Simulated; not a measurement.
# PtRh: the cost of one run

Program: an electronic-structure code. Level of theory: DFT PBE, scalar-relativistic, plane waves, PAW. These are calculated values, not measurements.

1 further run of the same task is left out (set aside as unsound or not needed).

## 1. Starting point

The structure is trigonal, space group R-3m (No. 166). The conventional cell has a = 2.673 Å, b = 2.673 Å, c = 12.504 Å, α = 90.00°, β = 90.00°, γ = 120.00°. Ni (site symmetry -3m) is surrounded by 6 Ir at 2.59 Å and 6 Ni at 2.67 Å. Around Ir (site symmetry -3m) lie 6 Ni at 2.59 Å and 6 Ir at 2.67 Å.

Coordinates:

```xyz
2
Lattice="1.3367 0.7717 4.1680 -1.3367 0.7717 4.1680 0.0000 -1.5435 4.1680" Properties=species:S:1:pos:R:3 pbc="T T T"
Ni    0.0000    0.0000    6.2521
Ir    0.0000    0.0000    0.0000
```

It goes back to an entry of the Materials Project, which need not be the stable form.

This cell was relaxed beforehand with the same method: volume 12.90 Å³/atom, gap on the mesh none (metal).

## 2. Ir → Rh, Ni → Pt: the starting cell

PtRh starts from the relaxed positions of NiIr, with all lengths scaled by 1.033, a guess from tabulated radii.

## 3. A first look at the start (PtRh)

File input.yaml:

```yaml
crystal:
  lattice:
    - [1.380649622, 0.7971184309, 4.3050915423]
    - [-1.380649622, 0.7971184309, 4.3050915423]
    - [0.0, -1.5942368618, 4.3050915423]
  atoms:
    - { symbol: Pt, position: [0.5, 0.5, 0.5] }
    - { symbol: Rh, position: [0.0, 0.0, 0.0] }
basis:
  ecutwfc: 420
kpoints:
  mp_grid: { grid: [9, 9, 9] }
hamiltonian:
  xc: pbe
scf:
  occupations: { method: gaussian, width: 0.1 }
output:
  forces: true
  stress: true
  eigenvalues: true
```

Q: Estimate wall time and peak memory on 1 thread of an Arm CPU, shared host.

About 4.4 s, with a peak of 0.39 GiB.
